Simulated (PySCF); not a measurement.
# C5H2F4O2: a tour of settings, part 2 of 2

PySCF 2.14.0. Atoms count from 0. Earlier steps stand in the parts before.

## 6. J couplings: PBE0/6-31G*

Job settings and geometry (Å):

```
{"job": {"kind": "j", "xc": "PBE0", "basis": "6-31G*", "scf": {"level_shift": 0.1}}, "charge": 0, "multiplicity": 1}
O      2.562614    -0.165428     1.549101
C      1.665467    -0.133965     0.773208
O      0.556498    -0.924021     0.852803
C     -0.338120    -0.651995    -0.200283
C     -1.670019    -0.128008     0.382001
F     -2.513860     0.191159    -0.607618
F     -1.490121     0.966555     1.118594
F     -2.275888    -1.035251     1.140674
C      0.324584     0.392811    -1.045276
C      1.479337     0.698611    -0.459038
F      2.383524     1.574749    -0.847680
H     -0.565519    -1.580765    -0.741252
H     -0.122885     0.796037    -1.932962
```

Level: PBE0/6-31G* indirect spin-spin coupling, non-relativistic, gas phase.

Log:

```text
final grid: 135616 points
cycle   1  E = -740.4100335316  dE =  2.445e+00  |g| = 1.393e+00  |ddm| = 3.941e+00
cycle   2  E = -739.9573684590  dE =  4.527e-01  |g| = 2.164e+00  |ddm| = 2.563e+00
cycle   3  E = -740.7674727930  dE = -8.101e-01  |g| = 2.749e-01  |ddm| = 1.486e+00
cycle   4  E = -740.7803369703  dE = -1.286e-02  |g| = 8.917e-02  |ddm| = 2.295e-01
cycle   5  E = -740.7817682097  dE = -1.431e-03  |g| = 1.589e-02  |ddm| = 6.390e-02
cycle   6  E = -740.7818176259  dE = -4.942e-05  |g| = 7.143e-03  |ddm| = 1.796e-02
cycle   7  E = -740.7818272052  dE = -9.579e-06  |g| = 2.422e-03  |ddm| = 6.155e-03
cycle   8  E = -740.7818282884  dE = -1.083e-06  |g| = 6.765e-04  |ddm| = 2.011e-03
cycle   9  E = -740.7818283754  dE = -8.700e-08  |g| = 1.362e-04  |ddm| = 6.488e-04
cycle  10  E = -740.7818283790  dE = -3.656e-09  |g| = 4.996e-05  |ddm| = 1.639e-04
cycle  11  E = -740.7818283795  dE = -5.007e-10  |g| = 1.285e-05  |ddm| = 4.285e-05
level shift removed, Fock matrix diagonalised once more
converged SCF energy = -740.7818283795

Indirect spin-spin couplings (Hz)
  i      j    bonds     total        FC       PSO       DSO        SD
  0 O    7 F    5     -0.503    -0.123    -0.315     0.105    -0.171
  0 O   10 F    3      0.338     1.282    -2.825     0.039     1.841
  0 O   11 H    4     -1.712    -1.952     0.021     0.219         -
  0 O   12 H    4      0.503     0.144     0.107     0.251         -
  1 C    5 F    4      0.505     0.609     0.190    -0.209    -0.085
  1 C    6 F    4     -0.310    -0.206    -0.254     0.196    -0.045
  1 C   10 F    2     26.161    28.993    -4.469     0.134     1.503
  1 C   11 H    3      1.022     1.199     0.066    -0.242         -
  1 C   12 H    3      8.283     8.547     0.088    -0.352         -
  2 O    5 F    3     -1.431    -1.439     0.795     0.147    -0.934
  2 O    6 F    3      2.063     0.895     1.258    -0.118     0.029
  2 O    7 F    3      1.800     1.146     0.708    -0.116     0.062
  2 O   10 F    3      3.496     1.123     2.440     0.177    -0.243
  2 O   11 H    2     -5.396    -5.009    -0.321    -0.066         -
  2 O   12 H    3      0.943     0.531     0.168     0.245         -
  3 C    5 F    2     42.501    45.030    -2.860     0.279     0.052
  3 C    6 F    2     31.916    31.829    -1.569     0.256     1.400
  3 C    7 F    2     33.615    34.189    -2.111     0.239     1.298
  3 C   10 F    3      3.526     6.234    -2.588    -0.249     0.129
  3 C   11 H    1    174.442   173.387    -0.505     1.560         -
  3 C   12 H    2      3.982     4.120    -0.151     0.014         -
  4 C    5 F    1   -261.701  -243.553   -26.136     1.623     6.364
  4 C    6 F    1   -262.830  -239.766   -30.065     1.672     5.329
  4 C    7 F    1   -262.245  -239.099   -29.927     1.628     5.153
  4 C   10 F    4      6.382     6.009     0.270    -0.123     0.225
  4 C   11 H    2     -4.720    -4.995    -0.248     0.522         -
  4 C   12 H    3      1.620     1.537    -0.141     0.224         -
  5 F    6 F    2    136.399   100.706   -10.111     0.065    45.738
  5 F    7 F    2    137.554   101.434   -10.537    -0.037    46.694
  5 F    8 C    3      0.308     0.639    -0.546     0.239    -0.024
  5 F    9 C    4      0.331     0.182     0.187    -0.111     0.074
  5 F   10 F    5      0.422    -0.287     0.741    -0.612     0.581
  5 F   11 H    3     -2.999    -2.620    -0.296     0.444    -0.528
  5 F   12 H    4      1.613     1.582    -1.065     1.168    -0.071
  6 F    7 F    2    112.269    99.583   -29.625     0.040    42.272
  6 F    8 C    3     -1.017    -0.845    -0.524     0.230     0.122
  6 F    9 C    4      0.162     0.371    -0.292     0.187    -0.104
  6 F   10 F    5     -0.519    -0.110     0.135    -0.238    -0.306
  6 F   11 H    3     11.674    12.981     0.491    -1.829     0.031
  7 F    8 C    3      5.862     5.966     0.129    -0.261     0.027
  7 F    9 C    4      3.316     3.232     0.296    -0.222     0.010
  7 F   10 F    5      2.025     3.003     1.673    -0.981    -1.670
  7 F   11 H    3     -1.737    -1.659    -0.209     0.576    -0.445
  7 F   12 H    4     -1.466    -0.521     0.328    -1.267    -0.007
  8 C   10 F    2     22.595    33.070   -22.271    -0.155    11.951
  8 C   11 H    2     -7.714    -7.631    -0.184     0.101         -
  8 C   12 H    1    180.164   179.464    -0.495     1.195         -
  9 C   10 F    1   -221.131  -200.219   -16.917     1.143    -5.139
  9 C   11 H    3      6.983     7.151     0.022    -0.190         -
  9 C   12 H    2     -6.342    -5.070    -1.025    -0.248         -
 10 F   11 H    4      6.957     8.205     0.184    -1.243    -0.190
 10 F   12 H    3     -9.286    -4.468    -3.921    -0.431    -0.466
 11 H   12 H    3      2.864     3.086     0.058    -0.280         -
```

Wall time 1.7 min (1 thread, shared host).

This basis has no tight s functions, so the Fermi-contact terms are rough.

A choice of the couplings up to four bonds, sorted by the number of bonds, with means over like pairs; isotopes 13C, 19F, 1H, 17O:

```csv
pair,bonds,J (Hz),Fermi contact (Hz),dihedral (°)
C4–F5,1,-262.3,-240.8,–
C9–F10,1,-221.1,-200.2,–
C8–H12,1,180.2,179.5,–
C3–H11,1,174.4,173.4,–
F5–F6,2,128.7,100.6,–
C3–F5,2,36.0,37.0,–
C1–F10,2,26.2,29.0,–
C8–F10,2,22.6,33.1,–
C8–H11,2,-7.7,-7.6,–
C9–H12,2,-6.3,-5.1,–
O2–H11,2,-5.4,-5.0,–
C4–H11,2,-4.7,-5.0,–
C3–H12,2,4.0,4.1,–
F10–H12,3,-9.3,-4.5,-1
C1–H12,3,8.3,8.5,180
C9–H11,3,7.0,7.2,-123
C3–F10,3,3.5,6.2,-179
O2–F10,3,3.5,1.1,-179
H11–H12,3,2.9,3.1,59
F5–H11,3,2.3,2.9,–
F5–C8,3,1.7,1.9,–
C4–H12,3,1.6,1.5,-62
F10–H11,4,7.0,8.2,–
C4–F10,4,6.4,6.0,–
O0–H11,4,-1.7,-2.0,–
F5–C9,4,1.3,1.3,–
```

The spin-dipole term was solved for some atoms only; pairs without it lack that part.

The response was solved for the nuclei of F, H alone, so couplings that need other nuclei can be missing.

Quadrupole couplings from the field gradients of the same density:

| atom | isotope | eQq/h (MHz) | η |
| --- | --- | --- | --- |
| O2 | 17O | -9.499 | 0.58 |
| O0 | 17O | 8.995 | 0.11 |

Joined with the shifts from before (PBE0/pcSseg-1, unscaled), the couplings predict the line list below for 300 MHz.

¹H NMR δ 6.75 (dd, J = 9.3, 2.9 Hz, 1H), 5.23 (ddq, J = 7.0, 2.9, 2.3 Hz, 1H).

## 7. Run by run: NMR shifts

Shifts (ppm) of some atoms, chosen among heavy atoms and hydrogens apart, means over like atoms, with basis size and wall time:

```
               run     C1   H12   H11     O0     O2      F5     F10  functions     time
     PBE0/pcSseg-1  166.1  6.75  5.23  429.0  210.7   -92.5  -136.5        197    2 min
      KT3/pcSseg-1  154.6  6.47  5.18  389.6  210.3  -110.4  -150.3        197     78 s
BHandHLYP/pcSseg-1  168.4  6.80  5.17  440.9  196.0   -79.6  -130.0        197  3.1 min
```

## 8. What came out

This closing draws on all 2 parts.

| quantity | value |
| --- | --- |
| ¹³C shifts against TMS (PBE0/pcSseg-1) | 166.1, 165.1, 131.1, 126.9, 77.3 ppm |
| ¹H shifts against TMS (PBE0/pcSseg-1) | 6.75, 5.23 ppm |
| ¹⁷O shifts against H2O (PBE0/pcSseg-1) | 429.0, 210.7 ppm |
| ¹⁹F shifts against CFCl3 (PBE0/pcSseg-1, means over atoms taken as alike) | -92.5, -136.5 ppm |
| surface potential, least and greatest | -1.44 V and 1.86 V |
| lowest singlet (PBE0/def2-SVPD) | 5.00 eV (248 nm), f = 0.000 |
| brightest single state of those computed | state 2, 6.31 eV, f = 0.279 |
| lowest triplet | 3.95 eV |
| largest coupling of the table (PBE0/6-31G*) | ¹J(C,F) C4–F5, -262.3 Hz |
| range of the shift of O0 | 389.6 to 440.9 ppm |

In words: Single values in the summary come from the first run of each kind that ended normally (PBE0/pcSseg-1; PBE0/def2-SVPD; PBE0/6-31G*), which need not be the best level. C1 (ester carbonyl carbon) lies farthest downfield among carbon, at 166.1 ppm; it is a carbonyl in resonance with an O or N lone pair, the region of acids, esters and amides. H12 (hydrogen on a β carbon of a C=C–C=O unit) lies farthest downfield among hydrogen, at 6.75 ppm; olefinic region. At PBE0/pcSseg-1: Shielding is most anisotropic at O0 (span 674 ppm, paramagnetic term -488 ppm). At PBE0/pcSseg-1, counted by nearest atom on the grid, the HOMO lies on C8, C9 about 26 % each; O0 19 %, the LUMO on C8 25 %; C1, C9 about 19 % each. The first singlet state (HOMO−1→LUMO 0.86, HOMO→LUMO 0.11) lies at 5.00 eV and is dark; of the 6 states computed, the strongest absorption comes from state 2 at 6.31 eV. The lowest triplet lies 1.05 eV below the lowest singlet (triplets in Tamm-Dancoff, singlets in full TDDFT). Of the pairs tabulated at PBE0/6-31G*, C4–F5 (mean over like pairs) couples most strongly (-262.3 Hz; Fermi contact -240.8 Hz). Couplings across rotatable bonds belong to this one conformer; where others are populated, the observed values are averages. Density functionals describe couplings to fluorine poorly, F–F couplings above all, so those rows are rough. Across the 3 runs the shift of O0 moves most, between 389.6 (KT3/pcSseg-1) and 440.9 ppm (BHandHLYP/pcSseg-1). Couplings from bases without tight functions are rough.
